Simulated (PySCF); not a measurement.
# Ways to converge the SCF of TlCl, part 3 of 4

PySCF 2.14.0; each run moves one setting of the base script, with the edits that it forces. The steps go on from the part before.

## (6) Point-group symmetry on

Run 4 changes point-group symmetry: off → on.

input.py

```python
from pyscf import gto, scf
from pyscf.geomopt.geometric_solver import optimize

mol = gto.M(
    atom='Tl 0 0 0; Cl 0 0 2.4',
    basis='def2-svp',
    ecp={'Tl': 'def2-svp'},
    charge=0,
    spin=0,
    symmetry=True,
    verbose=4,
)
mf = scf.RHF(mol)
mf.kernel()
mol_eq = optimize(mf, maxsteps=30)
print('optimised geometry (angstrom)')
print(mol_eq.tostring('raw'))
print('orbital energies (hartree):', mf.mo_energy[..., max(0, mol.nelec[1]-3):mol.nelec[0]+3].round(4))
```

Started as:

```console
OMP_NUM_THREADS=1 python input.py
```

The program printed:

```text
[... 7 set-up lines left out, the same as in an earlier log ...]
[INPUT] symmetry True subgroup None
[... 6 set-up lines left out, the same as in an earlier log ...]
point group symmetry = Coov
symmetry origin: [0.         0.         0.78674312]
symmetry axis x: [1. 0. 0.]
symmetry axis y: [0. 1. 0.]
symmetry axis z: [0. 0. 1.]
num. orbitals of irrep A1 = 18
num. orbitals of irrep E1x = 10
num. orbitals of irrep E1y = 10
num. orbitals of irrep E2x = 3
num. orbitals of irrep E2y = 3
[... 6 set-up lines left out, the same as in an earlier log ...]
******** <class 'pyscf.scf.hf_symm.SymAdaptedRHF'> ********
method = SymAdaptedRHF
[... 12 set-up lines left out, the same as in an earlier log ...]
Freeze 0 electrons in irreps []
    38 free electrons in irreps A1 E1x E1y E2x E2y
[... 2 set-up lines left out, the same as in an earlier log ...]
init E= -608.626095573166
HOMO (A1) = -0.725824685187547  LUMO (E1y) = -0.408779329595732  gap/eV = 8.62724
cycle= 1 E= -630.716567201978  delta_E= -22.1  |g|= 0.957  |ddm|= 11.8
HOMO (A1) = -0.26510305600344  LUMO (E1y) = 0.0718415881150962  gap/eV = 9.16873
cycle= 2 E= -630.927664488892  delta_E= -0.211  |g|= 0.306  |ddm|=  2.6
HOMO (A1) = -0.3441597041802  LUMO (E1y) = 0.0296138260634287  gap/eV = 10.17090
cycle= 3 E= -630.941745841627  delta_E= -0.0141  |g|= 0.025  |ddm|= 0.347
HOMO (A1) = -0.346836798916875  LUMO (E1y) = 0.03089190040882  gap/eV = 10.27852
cycle= 4 E= -630.942040172042  delta_E= -0.000294  |g|= 0.00761  |ddm|= 0.0931
HOMO (A1) = -0.346774573537076  LUMO (E1y) = 0.0299545407468829  gap/eV = 10.25132
cycle= 5 E= -630.942068274359  delta_E= -2.81e-05  |g|= 0.00248  |ddm|= 0.0204
HOMO (A1) = -0.347308646472676  LUMO (E1y) = 0.029636992076707  gap/eV = 10.25721
cycle= 6 E= -630.94207417832  delta_E= -5.9e-06  |g|= 0.000478  |ddm|= 0.0148
HOMO (A1) = -0.347216443941718  LUMO (E1y) = 0.029654554521243  gap/eV = 10.25518
cycle= 7 E= -630.942074411521  delta_E= -2.33e-07  |g|= 0.00017  |ddm|= 0.00192
HOMO (A1) = -0.34718256818541  LUMO (E1y) = 0.0296632785753834  gap/eV = 10.25450
cycle= 8 E= -630.942074446537  delta_E= -3.5e-08  |g|= 3.38e-05  |ddm|= 0.000613
HOMO (A1) = -0.34717840594314  LUMO (E1y) = 0.0296636465305804  gap/eV = 10.25439
cycle= 9 E= -630.94207444782  delta_E= -1.28e-09  |g|= 4.38e-06  |ddm|= 0.000141
HOMO (A1) = -0.347177809158296  LUMO (E1y) = 0.0296637716754988  gap/eV = 10.25438
cycle= 10 E= -630.942074447838  delta_E= -1.81e-11  |g|= 6.11e-07  |ddm|= 1.78e-05
HOMO (A1) = -0.347177746877698  LUMO (E1y) = 0.0296637716203501  gap/eV = 10.25438
Extra cycle  E= -630.942074447838  delta_E=    0  |g|= 1.96e-07  |ddm|= 1.24e-06
converged SCF energy = -630.942074447838
Create scanner for <class 'pyscf.grad.rhf.Gradients'>
Create scanner for <class 'pyscf.scf.hf_symm.SymAdaptedRHF'>
input.py

Current date and time:

#|     Arguments passed to driver run_optimizer():      |#
logIni                    <dir>
maxiter                   30
----------------------------------------------------------
Custom engine selected.
Bonds will be generated from interatomic distances less than 1.20 times sum of covalent radii
6 internal coordinates being used (instead of 6 Cartesians)
Internal coordinate system (atoms numbered from 1):
Distance 1-2
Translation-X 1-2
Translation-Y 1-2
Translation-Z 1-2
Rotation-A 1-2
Rotation-B 1-2
Rotation-C 1-2
> ===== Optimization Info: ====
> Job type: Energy minimization
> Maximum number of optimization cycles: 30
> Initial / maximum trust radius (Angstrom): 0.100 / 0.300
> Convergence Criteria:
> Will converge when all 5 criteria are reached:
>  |Delta-E| < 1.00e-06
>  RMS-Grad  < 3.00e-04
>  Max-Grad  < 4.50e-04
>  RMS-Disp  < 1.20e-03
>  Max-Disp  < 1.80e-03
> === End Optimization Info ===

Geometry optimization cycle 1
Cartesian coordinates (Angstrom)
 Atom        New coordinates             dX        dY        dZ
  Tl   0.000000   0.000000   0.000000    0.000000  0.000000  0.000000
  Cl   0.000000   0.000000   2.400000    0.000000  0.000000  0.000000

WARN: Mole.unit (angstrom) is changed to Bohr

New geometry
   1 Tl     0.000000000000   0.000000000000   0.000000000000 AA    0.000000000000   0.000000000000   0.000000000000 Bohr
   2 Cl     0.000000000000   0.000000000000   2.400000000000 AA    0.000000000000   0.000000000000   4.535342698956 Bohr

******** <class 'pyscf.scf.hf.SymAdaptedRHF_Scanner'> ********
method = SymAdaptedRHF_Scanner
initial guess = minao
damping factor = 0
level_shift factor = 0
DIIS = <class 'pyscf.scf.diis.CDIIS'>
diis_start_cycle = 1
diis_space = 8
diis_damp = 0
SCF conv_tol = 1e-09
SCF conv_tol_grad = None
SCF max_cycles = 50
direct_scf = True
direct_scf_tol = 1e-13
Freeze 0 electrons in irreps []
    38 free electrons in irreps A1 E1x E1y E2x E2y
Set gradient conv threshold to 3.16228e-05
init E= -630.942074447838
HOMO (A1) = -0.34717774994116  LUMO (E1y) = 0.0296637723675275  gap/eV = 10.25438
cycle= 1 E= -630.942074447839  delta_E= -1.25e-12  |g|= 7.98e-08  |ddm|= 4.07e-07
HOMO (A1) = -0.347177739771695  LUMO (E1y) = 0.029663772268826  gap/eV = 10.25438
Extra cycle  E= -630.942074447839  delta_E= -3.41e-13  |g|= 3.1e-08  |ddm|= 1.75e-07
converged SCF energy = -630.942074447839

******** <class 'pyscf.grad.rhf.Gradients_Scanner'> for <class 'pyscf.scf.hf.SymAdaptedRHF_Scanner'> ********
unit = Eh/Bohr
--------------- SymAdaptedRHF_Scanner gradients ---------------
         x                y                z
0 Tl     0.0000000000     0.0000000000     0.0339274132
1 Cl     0.0000000000     0.0000000000    -0.0339274132
----------------------------------------------
cycle 1: E = -630.942074448  dE = -630.942  norm(grad) = 0.0479806
Step    0 : Gradient = 3.393e-02/3.393e-02 (rms/max) Energy = -630.9420744478
Hessian Eigenvalues: 5.00000e-02 5.00000e-02 5.00000e-02 ... 5.00000e-02 5.00000e-02 1.15441e-01

Geometry optimization cycle 2
Cartesian coordinates (Angstrom)
 Atom        New coordinates             dX        dY        dZ
  Tl   0.000000   0.000000  -0.077761    0.000000  0.000000 -0.077761
  Cl   0.000000   0.000000   2.477761    0.000000  0.000000  0.077761
New geometry
   1 Tl     0.000000000000   0.000000000000  -0.077760888904 AA    0.000000000000   0.000000000000  -0.146946783231 Bohr
   2 Cl     0.000000000000   0.000000000000   2.477760888904 AA    0.000000000000   0.000000000000   4.682289482187 Bohr

******** <class 'pyscf.scf.hf.SymAdaptedRHF_Scanner'> ********
method = SymAdaptedRHF_Scanner
initial guess = minao
damping factor = 0
level_shift factor = 0
DIIS = <class 'pyscf.scf.diis.CDIIS'>
diis_start_cycle = 1
diis_space = 8
diis_damp = 0
SCF conv_tol = 1e-09
SCF conv_tol_grad = None
SCF max_cycles = 50
direct_scf = True
direct_scf_tol = 1e-13
Freeze 0 electrons in irreps []
    38 free electrons in irreps A1 E1x E1y E2x E2y
Set gradient conv threshold to 3.16228e-05
init E= -630.921265735142
HOMO (A1) = -0.367202530691102  LUMO (E1y) = 0.0180084657241988  gap/eV = 10.48213
cycle= 1 E= -630.945892307374  delta_E= -0.0246  |g|= 0.0315  |ddm|= 0.163
HOMO (A1) = -0.348690118367649  LUMO (E1y) = 0.0214732573345753  gap/eV = 10.07266
cycle= 2 E= -630.946209843147  delta_E= -0.000318  |g|= 0.0131  |ddm|= 0.0666
HOMO (A1) = -0.351418979578135  LUMO (E1y) = 0.0221485243668464  gap/eV = 10.16529
cycle= 3 E= -630.946252900502  delta_E= -4.31e-05  |g|= 0.0016  |ddm|= 0.0169
HOMO (A1) = -0.351304857769598  LUMO (E1y) = 0.0222335870488637  gap/eV = 10.16450
cycle= 4 E= -630.946254927068  delta_E= -2.03e-06  |g|= 0.000531  |ddm|= 0.0056
HOMO (A1) = -0.351217729620394  LUMO (E1y) = 0.022313930547929  gap/eV = 10.16431
cycle= 5 E= -630.946255196827  delta_E= -2.7e-07  |g|= 0.000134  |ddm|= 0.00203
HOMO (A1) = -0.351199313861024  LUMO (E1y) = 0.022304729362693  gap/eV = 10.16356
cycle= 6 E= -630.946255214245  delta_E= -1.74e-08  |g|= 3.95e-05  |ddm|= 0.000383
HOMO (A1) = -0.351188434406779  LUMO (E1y) = 0.0223065375749325  gap/eV = 10.16332
cycle= 7 E= -630.946255216674  delta_E= -2.43e-09  |g|= 1.12e-05  |ddm|= 0.000165
HOMO (A1) = -0.351188183051093  LUMO (E1y) = 0.0223062617011696  gap/eV = 10.16330
cycle= 8 E= -630.946255216834  delta_E= -1.6e-10  |g|= 2.16e-06  |ddm|= 5.02e-05
HOMO (A1) = -0.351188082006558  LUMO (E1y) = 0.0223063685160376  gap/eV = 10.16330
Extra cycle  E= -630.946255216837  delta_E= -2.73e-12  |g|= 8.4e-07  |ddm|= 5.36e-06
converged SCF energy = -630.946255216837

******** <class 'pyscf.grad.rhf.Gradients_Scanner'> for <class 'pyscf.scf.hf.SymAdaptedRHF_Scanner'> ********
unit = Eh/Bohr
--------------- SymAdaptedRHF_Scanner gradients ---------------
         x                y                z
0 Tl     0.0000000000     0.0000000000    -0.0020237025
1 Cl     0.0000000000     0.0000000000     0.0020237025
----------------------------------------------
cycle 2: E = -630.946255217  dE = -0.00418077  norm(grad) = 0.00286195
Step    1 : Displace = 7.776e-02/7.776e-02 (rms/max) Trust = 1.000e-01 (=) Grad = 2.024e-03/2.024e-03 (rms/max) E (change) = -630.9462552168 (-4.181e-03) Quality = 0.839
Hessian Eigenvalues: 5.00000e-02 5.00000e-02 5.00000e-02 ... 5.00000e-02 5.00000e-02 1.22327e-01

Geometry optimization cycle 3
Cartesian coordinates (Angstrom)
 Atom        New coordinates             dX        dY        dZ
  Tl   0.000000   0.000000  -0.073384    0.000000  0.000000  0.004377
  Cl   0.000000   0.000000   2.473384    0.000000  0.000000 -0.004377
New geometry
   1 Tl     0.000000000000   0.000000000000  -0.073383697801 AA    0.000000000000   0.000000000000  -0.138675090852 Bohr
   2 Cl     0.000000000000   0.000000000000   2.473383697801 AA    0.000000000000   0.000000000000   4.674017789809 Bohr

******** <class 'pyscf.scf.hf.SymAdaptedRHF_Scanner'> ********
method = SymAdaptedRHF_Scanner
initial guess = minao
damping factor = 0
level_shift factor = 0
DIIS = <class 'pyscf.scf.diis.CDIIS'>
diis_start_cycle = 1
diis_space = 8
diis_damp = 0
SCF conv_tol = 1e-09
SCF conv_tol_grad = None
SCF max_cycles = 50
direct_scf = True
direct_scf_tol = 1e-13
Freeze 0 electrons in irreps []
    38 free electrons in irreps A1 E1x E1y E2x E2y
Set gradient conv threshold to 3.16228e-05
init E= -630.948075612337
HOMO (A1) = -0.350153691569119  LUMO (E1y) = 0.0230197048095562  gap/eV = 10.15457
cycle= 1 E= -630.946275109614  delta_E= 0.0018  |g|= 0.00178  |ddm|= 0.00871
HOMO (A1) = -0.351258066608992  LUMO (E1y) = 0.0227522107252716  gap/eV = 10.17734
cycle= 2 E= -630.946276115764  delta_E= -1.01e-06  |g|= 0.00073  |ddm|= 0.00359
HOMO (A1) = -0.351101771586563  LUMO (E1y) = 0.0227262378564639  gap/eV = 10.17238
cycle= 3 E= -630.946276247827  delta_E= -1.32e-07  |g|= 8.6e-05  |ddm|= 0.000937
HOMO (A1) = -0.351106528071377  LUMO (E1y) = 0.022723636701218  gap/eV = 10.17244
cycle= 4 E= -630.946276253699  delta_E= -5.87e-09  |g|= 2.99e-05  |ddm|= 0.000296
HOMO (A1) = -0.351111063850077  LUMO (E1y) = 0.0227191211933722  gap/eV = 10.17244
cycle= 5 E= -630.946276254559  delta_E= -8.59e-10  |g|= 7.85e-06  |ddm|= 0.000113
HOMO (A1) = -0.35111196866162  LUMO (E1y) = 0.0227198961332151  gap/eV = 10.17248
Extra cycle  E= -630.946276254611  delta_E= -5.21e-11  |g|= 3.44e-06  |ddm|= 1.76e-05
converged SCF energy = -630.946276254611

******** <class 'pyscf.grad.rhf.Gradients_Scanner'> for <class 'pyscf.scf.hf.SymAdaptedRHF_Scanner'> ********
unit = Eh/Bohr
--------------- SymAdaptedRHF_Scanner gradients ---------------
         x                y                z
0 Tl     0.0000000000     0.0000000000    -0.0005107906
1 Cl     0.0000000000     0.0000000000     0.0005107906
----------------------------------------------
cycle 3: E = -630.946276255  dE = -2.10378e-05  norm(grad) = 0.000722367
Step    2 : Displace = 4.377e-03/4.377e-03 (rms/max) Trust = 1.414e-01 (+) Grad = 5.108e-04/5.108e-04 (rms/max) E (change) = -630.9462762546 (-2.104e-05) Quality = 1.257
Hessian Eigenvalues: 5.00000e-02 5.00000e-02 5.00000e-02 ... 5.00000e-02 5.00000e-02 9.14512e-02

Geometry optimization cycle 4
Cartesian coordinates (Angstrom)
 Atom        New coordinates             dX        dY        dZ
  Tl   0.000000   0.000000  -0.071906    0.000000  0.000000  0.001478
  Cl   0.000000   0.000000   2.471906    0.000000  0.000000 -0.001478
New geometry
   1 Tl     0.000000000000   0.000000000000  -0.071905866656 AA    0.000000000000   0.000000000000  -0.135882394729 Bohr
   2 Cl     0.000000000000   0.000000000000   2.471905866657 AA    0.000000000000   0.000000000000   4.671225093688 Bohr

******** <class 'pyscf.scf.hf.SymAdaptedRHF_Scanner'> ********
method = SymAdaptedRHF_Scanner
initial guess = minao
damping factor = 0
level_shift factor = 0
DIIS = <class 'pyscf.scf.diis.CDIIS'>
diis_start_cycle = 1
diis_space = 8
diis_damp = 0
SCF conv_tol = 1e-09
SCF conv_tol_grad = None
SCF max_cycles = 50
direct_scf = True
direct_scf_tol = 1e-13
Freeze 0 electrons in irreps []
    38 free electrons in irreps A1 E1x E1y E2x E2y
Set gradient conv threshold to 3.16228e-05
init E= -630.946883185369
HOMO (A1) = -0.350760226340398  LUMO (E1y) = 0.0229594773612485  gap/eV = 10.16943
cycle= 1 E= -630.946277521867  delta_E= 0.000606  |g|= 0.000603  |ddm|= 0.00296
HOMO (A1) = -0.3511316528094  LUMO (E1y) = 0.0228703461394897  gap/eV = 10.17711
cycle= 2 E= -630.946277637064  delta_E= -1.15e-07  |g|= 0.000247  |ddm|= 0.00122
HOMO (A1) = -0.351079381746644  LUMO (E1y) = 0.0228613785517604  gap/eV = 10.17545
cycle= 3 E= -630.946277652226  delta_E= -1.52e-08  |g|= 2.94e-05  |ddm|= 0.000317
HOMO (A1) = -0.351081105324234  LUMO (E1y) = 0.0228604525078975  gap/eV = 10.17547
cycle= 4 E= -630.946277652918  delta_E= -6.92e-10  |g|= 1.02e-05  |ddm|= 0.000101
HOMO (A1) = -0.35108227255099  LUMO (E1y) = 0.0228591820667212  gap/eV = 10.17547
Extra cycle  E= -630.946277653006  delta_E= -8.8e-11  |g|= 4.23e-06  |ddm|= 2.79e-05
converged SCF energy = -630.946277653006

******** <class 'pyscf.grad.rhf.Gradients_Scanner'> for <class 'pyscf.scf.hf.SymAdaptedRHF_Scanner'> ********
unit = Eh/Bohr
--------------- SymAdaptedRHF_Scanner gradients ---------------
         x                y                z
0 Tl     0.0000000000     0.0000000000     0.0000116996
1 Cl     0.0000000000     0.0000000000    -0.0000116996
----------------------------------------------
cycle 4: E = -630.946277653  dE = -1.3984e-06  norm(grad) = 1.65457e-05
Step    3 : Displace = 1.478e-03/1.478e-03 (rms/max) Trust = 2.000e-01 (+) Grad = 1.170e-05/1.170e-05 (rms/max) E (change) = -630.9462776530 (-1.398e-06) Quality = 0.980
Hessian Eigenvalues: 5.00000e-02 5.00000e-02 5.00000e-02 ... 5.00000e-02 5.00000e-02 9.35458e-02

Geometry optimization cycle 5
Cartesian coordinates (Angstrom)
 Atom        New coordinates             dX        dY        dZ
  Tl   0.000000   0.000000  -0.071939    0.000000  0.000000 -0.000033
  Cl   0.000000   0.000000   2.471939    0.000000  0.000000  0.000033
New geometry
   1 Tl     0.000000000000   0.000000000000  -0.071938958172 AA    0.000000000000   0.000000000000  -0.135944928632 Bohr
   2 Cl     0.000000000000   0.000000000000   2.471938958175 AA    0.000000000000   0.000000000000   4.671287627593 Bohr

******** <class 'pyscf.scf.hf.SymAdaptedRHF_Scanner'> ********
method = SymAdaptedRHF_Scanner
initial guess = minao
damping factor = 0
level_shift factor = 0
DIIS = <class 'pyscf.scf.diis.CDIIS'>
diis_start_cycle = 1
diis_space = 8
diis_damp = 0
SCF conv_tol = 1e-09
SCF conv_tol_grad = None
SCF max_cycles = 50
direct_scf = True
direct_scf_tol = 1e-13
Freeze 0 electrons in irreps []
    38 free electrons in irreps A1 E1x E1y E2x E2y
Set gradient conv threshold to 3.16228e-05
init E= -630.946264134867
HOMO (A1) = -0.35109075825067  LUMO (E1y) = 0.0228538930006481  gap/eV = 10.17555
cycle= 1 E= -630.946277653647  delta_E= -1.35e-05  |g|= 1.38e-05  |ddm|= 6.26e-05
HOMO (A1) = -0.35108264035393  LUMO (E1y) = 0.0228557033398564  gap/eV = 10.17538
cycle= 2 E= -630.946277653702  delta_E= -5.57e-11  |g|= 5.64e-06  |ddm|= 2.7e-05
HOMO (A1) = -0.351084393204523  LUMO (E1y) = 0.0228559847379337  gap/eV = 10.17544
Extra cycle  E= -630.946277653708  delta_E= -6.03e-12  |g|= 2.13e-06  |ddm|= 9.86e-06
converged SCF energy = -630.946277653708

******** <class 'pyscf.grad.rhf.Gradients_Scanner'> for <class 'pyscf.scf.hf.SymAdaptedRHF_Scanner'> ********
unit = Eh/Bohr
--------------- SymAdaptedRHF_Scanner gradients ---------------
         x                y                z
0 Tl     0.0000000000     0.0000000000    -0.0000001632
1 Cl     0.0000000000     0.0000000000     0.0000001632
----------------------------------------------
cycle 5: E = -630.946277654  dE = -7.02244e-10  norm(grad) = 2.3087e-07
Step    4 : Displace = 3.309e-05/3.309e-05 (rms/max) Trust = 2.828e-01 (+) Grad = 1.632e-07/1.632e-07 (rms/max) E (change) = -630.9462776537 (-7.022e-10) Quality = 0.960
Hessian Eigenvalues: 5.00000e-02 5.00000e-02 5.00000e-02 ... 5.00000e-02 5.00000e-02 9.35458e-02
Converged! =D

    #| If this code has benefited your research, please support us by citing: |#
    #| Wang, L.-P.; Song, C.C. (2016) "Geometry optimization made simple with |#
    #| translation and rotation coordinates", J. Chem, Phys. 144, 214108.     |#
    #|                                     |#
optimised geometry (angstrom)
Tl          0.00000000        0.00000000       -0.07193896
Cl          0.00000000        0.00000000        2.47193896
orbital energies (hartree): [-0.4091 -0.4091 -0.3472  0.0297  0.0297  0.1025]
```

It took 6.6 s on 1 thread of Intel Xeon Platinum 8488C, shared host.

This run: at the starting geometry E(SCF) = -630.942074 Eh (no change), 10 cycles, optimised bond 2.544 Å in 5 steps; the optimisation lowers the energy by 0.114 eV.

Relaxation path:

| step | energy from step 1 (hartree) |
| --- | --- |
| 1 | 0.000000 |
| 2 | -0.004181 |
| 3 | -0.004202 |
| 4 | -0.004203 |
| 5 | -0.004203 |

The bond:

| bond | before (Å) | after (Å) | change (Å) |
| --- | --- | --- | --- |
| Tl1–Cl2 | 2.400 | 2.544 | +0.144 |

(Part 3 of 4 ends here.)
